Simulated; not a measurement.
# Ag3F: one candidate of a structure search, part 2 of 2

Aim: relax a trial structure of Ag3F and see where it ends.

DFT PBE, scalar-relativistic, plane waves, PAW. The steps go on from the part before.

### 4 Coarse relaxation, continued

The end of the coarse run is made exact in the group found at a tolerance of 0.06 Å and reduced to its primitive cell.

Contents of input.yaml:

```yaml
crystal:
  lattice:
    - [5.4534523648, 0.0, 0.0]
    - [-2.7267261824, 4.7228282863, 0.0]
    - [0.0, 0.0, 2.7727290088]
  atoms:
    - { symbol: Ag, position: [0.5, 0.0, 0.5] }
    - { symbol: Ag, position: [0.0, 0.5, 0.5] }
    - { symbol: Ag, position: [0.5, 0.5, 0.5] }
    - { symbol: F, position: [0.0, 0.0, 0.0] }
basis:
  ecutwfc: 420
kpoints:
  mp_grid: { grid: [6, 6, 6] }
hamiltonian:
  xc: pbe
scf:
  occupations: { method: gaussian, width: 0.1 }
  lower_state_search: "off"
output:
  forces: true
  stress: true
  eigenvalues: true
relax:
  adjacent_minimum: "off"
  f_tol: 0.04
  max_steps: 70
  cell: { stress_tol: 0.4 }
```

The run is started by

```sh
$ dft run input.yaml --threads 1 --pin off --max-ram 2048MiB --backend cpu --events-out ev --progress --plain --runs-dir out
```

Output, shortened:

```text
Warning: RAYON_NUM_THREADS=1 ignored (pool sized by the plan → 1); use --threads N
[...]
Pseudopotentials: kind: paw
Pseudopotential: Ag, paw, valence charge 19, recommended cutoff 420 eV (normal), Ag.paw
Pseudopotential: F, paw, valence charge 7, recommended cutoff 420 eV (normal), F.paw
Functional definition: PBE
[...]
Crystal: 4 atoms, lattice volume = 71.414 Å³
Basis set: ecut = 420 eV, 1383 PW (Γ), exchange–correlation on 80×80×40 points (8 copies of the dense FFT grid, shifted against one another)
Bands: 39, of which v1, the nominal top of the filled ones, is band 32 counted from 1 (31 counted from 0)
Symmetry: 24 space group operations
Space group: P6/mmm (ITA 191), of the structure as read, at distance tolerance 4.1e-5 Å
k-points: 28 of 216
[...]
SCF iter   1: F=—  HF=-23577.661237 eV  |F-HF|=—  |Δ(HF+E_count)|=         —  Δρ=3.31e-3  dr2=9.74e-3  ethr=1.77e-3  ⟨swp⟩=5.7  Hψ=3720  notcnv=0  defer=18
[...]
  atom   4  F      0.00000000     0.00000000     0.00000000
[...]
--- Stress (GPa, compression-positive) ---
       -0.047162       0.000000       0.000000
        0.000000      -0.047162      -0.000000
        0.000000      -0.000000      -0.171789
  P = ⅓ Tr σ = -0.0887 GPa (-0.887 kbar)
--- Band table (eV; the first three rows and the last of 28) ---
[...]
--- Relaxed structure (2 steps of the walk, 2 accepted, 1 SCFs on fresh bases) ---
  F+E_penalty+E_count = -23577.66110128 eV   max|allowed force component| = 3.681e-29 eV/Å   (the final SCF, on the basis selected at the relaxed cell)
  cell:  # Å, volume = 71.7901 Å³
    - [5.455878243178082, 1.6876940345492733e-34, 0.0]
    - [-2.727939121589041, 4.724929158547032, 4.2142956542074117e-19]
    - [0.0, 2.4741741820351016e-19, 2.784866833937276]
  atoms:
    - { symbol: Ag, position: [0.5, -3.009265538105056e-36, 0.5] }
    - { symbol: Ag, position: [-2.776866668058996e-17, 0.49999999999999994, 0.5] }
    - { symbol: Ag, position: [0.5, 0.49999999999999994, 0.5] }
    - { symbol: F, position: [2.2072370577663855e-36, -1.608611746708759e-86, -1.7440603504673385e-105] }
```

Run time: 14 s. Hardware: 1 thread of Arm Neoverse V1, shared host; peak memory 0.43 GiB.

Step by step:

```csv
step,E - E(step 1) (eV/cell),largest force component (eV/Å),pressure (GPa),volume (Å³)
1,0.0000,0.0000,0.23,71.41
2,0.0002,0.0000,-0.10,71.79
3,-0.0004,0.0000,-0.09,71.79
```

Step 1 is the start. Step 3 repeats the geometry before it on a plane-wave basis chosen anew for that cell, so its energy need not be comparable with the rows above.

|  | before | after | change |
| --- | --- | --- | --- |
| a (Å) | 5.453 | 5.456 | 0.0 % |
| b (Å) | 5.453 | 5.456 | 0.0 % |
| c (Å) | 2.773 | 2.785 | +0.4 % |
| volume (Å³/atom) | 17.85 | 17.95 | +0.5 % |
| shortest distance (Å) | 2.727 | 2.728 | 0.0 % |
| space group (0.01 Å) | P6/mmm | P6/mmm | same |

The run keeps the 24 symmetry operations of the start, so it could not have lowered the symmetry.

### 5 Final relaxation

The end of the coarse run is made exact in the group found at a tolerance of 0.06 Å and reduced to its primitive cell.

Contents of input.yaml:

```yaml
crystal:
  lattice:
    - [5.4558782432, 0.0, 0.0]
    - [-2.7279391216, 4.7249291585, 0.0]
    - [0.0, 0.0, 2.7848668339]
  atoms:
    - { symbol: Ag, position: [0.5, 0.0, 0.5] }
    - { symbol: Ag, position: [0.0, 0.5, 0.5] }
    - { symbol: Ag, position: [0.5, 0.5, 0.5] }
    - { symbol: F, position: [0.0, 0.0, 0.0] }
basis:
  ecutwfc: 420
kpoints:
  mp_grid: { grid: [12, 12, 16] }
hamiltonian:
  xc: pbe
scf:
  occupations: { method: gaussian, width: 0.1 }
output:
  forces: true
  stress: true
  eigenvalues: true
relax:
  adjacent_minimum: "off"
  f_tol: 0.01
  max_steps: 80
  cell: { stress_tol: 0.05 }
```

The run is started by

```sh
$ dft run input.yaml --threads 1 --pin off --max-ram 2048MiB --backend cpu --events-out ev --progress --plain --runs-dir out
```

Output, shortened:

```text
Warning: RAYON_NUM_THREADS=1 ignored (pool sized by the plan → 1); use --threads N
[...]
[... 4 set-up lines as earlier in the session ...]
[...]
Crystal: 4 atoms, lattice volume = 71.790 Å³
Basis set: ecut = 420 eV, 1395 PW (Γ), exchange–correlation on 80×80×40 points (8 copies of the dense FFT grid, shifted against one another)
Bands: 39, of which v1, the nominal top of the filled ones, is band 32 counted from 1 (31 counted from 0)
[... 1 set-up line as earlier in the session ...]
Space group: P6/mmm (ITA 191), of the structure as read, at distance tolerance 4.2e-5 Å
k-points: 171 of 2304
[...]
SCF iter   1: F=—  HF=-23577.658008 eV  |F-HF|=—  |Δ(HF+E_count)|=         —  Δρ=3.64e-3  dr2=1.09e-2  ethr=1.77e-3  ⟨swp⟩=5.5  Hψ=22545  notcnv=0  defer=107
[...]
--- Stress (GPa, compression-positive) ---
       -0.003036      -0.000000      -0.000000
        0.000000      -0.003036      -0.000000
       -0.000000      -0.000000      -0.012089
  P = ⅓ Tr σ = -0.0061 GPa (-0.061 kbar)
--- Band table (eV; the first three rows and the last of 171) ---
[...]
--- Relaxed structure (3 steps of the walk, 3 accepted, 1 SCFs on fresh bases) ---
  F+E_penalty+E_count = -23577.65765557 eV   max|allowed force component| = 2.104e-29 eV/Å   (the final SCF, on the basis selected at the relaxed cell)
  cell:  # Å, volume = 71.6449 Å³
    - [5.458260994199169, 1.0112930252471792e-33, 8.427441877059828e-35]
    - [-2.7291304970995847, 4.726992681462186, 6.877006660597633e-34]
    - [0.0, 4.301654533339169e-34, 2.7768103354456546]
  atoms:
    - { symbol: Ag, position: [0.5, 1.0648023817316692e-36, 0.49999999999999994] }
    - { symbol: Ag, position: [-2.7755575615628914e-17, 0.49999999999999994, 0.49999999999999994] }
    - { symbol: Ag, position: [0.5, 0.49999999999999994, 0.49999999999999994] }
    - { symbol: F, position: [1.5806254394636775e-35, -1.4827621951216798e-36, 9.651670480252554e-86] }
```

Wall time 1.7 min (1 thread of Arm Neoverse V1, shared host); peak memory 0.65 GiB.

Relaxation path:

| step | energy from step 1 (eV/cell) | largest force component (eV/Å) | pressure (GPa) | volume (Å³) |
| --- | --- | --- | --- | --- |
| 1 | 0.0000 | 0.0000 | -0.11 | 71.79 |
| 2 | -0.0006 | 0.0000 | 0.05 | 71.58 |
| 3 | -0.0005 | 0.0000 | 0.00 | 71.64 |
| 4 | -0.0003 | 0.0000 | -0.01 | 71.64 |

Step 1 is the start. Step 4 repeats the geometry before it on a plane-wave basis chosen anew for that cell, so its energy need not be comparable with the rows above.

|  | before | after | change |
| --- | --- | --- | --- |
| a (Å) | 5.456 | 5.458 | 0.0 % |
| b (Å) | 5.456 | 5.458 | 0.0 % |
| c (Å) | 2.785 | 2.777 | -0.3 % |
| volume (Å³/atom) | 17.95 | 17.91 | -0.2 % |
| shortest distance (Å) | 2.728 | 2.729 | 0.0 % |
| space group (0.01 Å) | P6/mmm | P6/mmm | same |

The run keeps the 24 symmetry operations of the start, so it could not have lowered the symmetry.

### 6 Changing settings: xc lda, ecutwfc left out

Contents of input.yaml:

```yaml
crystal:
  lattice:
    - [5.4582609942, 0.0, 0.0]
    - [-2.7291304971, 4.7269926815, 0.0]
    - [0.0, 0.0, 2.7768103354]
  atoms:
    - { symbol: Ag, position: [0.5, 0.0, 0.5] }
    - { symbol: Ag, position: [0.0, 0.5, 0.5] }
    - { symbol: Ag, position: [0.5, 0.5, 0.5] }
    - { symbol: F, position: [0.0, 0.0, 0.0] }
kpoints:
  mp_grid: { grid: [12, 12, 16] }
hamiltonian:
  xc: lda
scf:
  occupations: { method: gaussian, width: 0.1 }
output:
  forces: true
  eigenvalues: true
  stress: true
```

The run is started by

```sh
$ dft run input.yaml --threads 1 --pin off --max-ram 2048MiB --backend cpu --events-out ev --progress --plain --runs-dir out
```

Output, shortened:

```text
Warning: RAYON_NUM_THREADS=1 ignored (pool sized by the plan → 1); use --threads N
[...]
[... 3 set-up lines as earlier in the session ...]
Functional definition: SPW92
[...]
Crystal: 4 atoms, lattice volume = 71.645 Å³
Basis set: ecut = 420 eV, 1395 PW (Γ)
Bands: 39, of which v1, the nominal top of the filled ones, is band 32 counted from 1 (31 counted from 0)
[... 2 set-up lines as earlier in the session ...]
k-points: 171 of 2304
[...]
SCF iter   1: F=—  HF=-23165.183910 eV  |F-HF|=—  |Δ(HF+E_count)|=         —  Δρ=1.79e-2  dr2=1.90e-1  ethr=1.77e-3  ⟨swp⟩=5.6  Hψ=22592  notcnv=0  defer=108
[...]
SCF iter   8: F=-23165.138740 eV  HF=-23165.138740 eV  |F-HF|=5.49e-10  |Δ(HF+E_count)|=   2.58e-8  Δρ=3.00e-6  dr2=6.49e-9  ethr=1.56e-10  ⟨swp⟩=8.8  Hψ=24685  notcnv=0
[...]
SCF converged after 8 iterations
Free energy (F): -23165.138740 eV
[...]
E sigma→0 (E₀):  -23165.135699 eV
Entropy (-TS):   -0.006083 eV (-1.521 meV/atom)
Fermi energy:    10.533838 eV
[...]
--- Forces (eV/Å), atoms counted from 1 ---
  atom   1  Ag    -0.00000000    -0.00000000     0.00000000
  atom   2  Ag     0.00000000    -0.00000000     0.00000000
  atom   3  Ag     0.00000000     0.00000000     0.00000000
  atom   4  F      0.00000000     0.00000000     0.00000000
[...]
--- Stress (GPa, compression-positive) ---
       -9.344279      -0.000000       0.000000
       -0.000000      -9.344279      -0.000000
        0.000000      -0.000000      -8.876704
  P = ⅓ Tr σ = -9.1884 GPa (-91.884 kbar)
--- Band table (eV; the first three rows and the last of 171) ---
[...]
```

Run time: 24 s. Hardware: 1 thread of Arm Neoverse V1, shared host; peak memory 0.61 GiB.

| run | ending | energy change | pressure (GPa) | gap (eV) | force (eV/Å) | cycles | time |
| --- | --- | --- | --- | --- | --- | --- | --- |
| step 5 | converged | - | 0.0 | 0.00 | 0.00 | - | 1.7 min |
| variant | converged | not comparable | -9.2 | 0.00 | 0.00 | 8 | 24 s |

After a change of functional the difference of the totals has no physical meaning; the pressure goes from 0.0 to -9.2 GPa. At this fixed cell a lower pressure means that this functional prefers a smaller volume than the reference.

### 7 Results

What follows sums up all 2 parts. Changes of volume or cell count from the first structure of part 1.

| quantity | value |
| --- | --- |
| symmetry at the end (tolerance 0.05 Å) | space group P6/mmm (No. 191) |
| conventional cell | a = 5.458 Å, b = 5.458 Å, c = 2.777 Å, α = 90.00°, β = 90.00°, γ = 120.00° |
| volume | 17.91 Å³/atom |
| energy over the elements (uncorrected; H, N, O, F and Cl as molecules) | -0.10 eV/atom |
| gap on the mesh | none (metal) |

What this shows: The space group P6/mmm (No. 191) is kept, and the volume per atom shrinks by 10.8 % from the first guess. A negative formation energy is needed for stability but isn't enough; other structures and compounds were not set against it here. No finished test with a distortion of lower symmetry is shown, so the end may be a saddle point. Spin polarisation is off in the runs that give these values; a magnetic solution could lie lower.
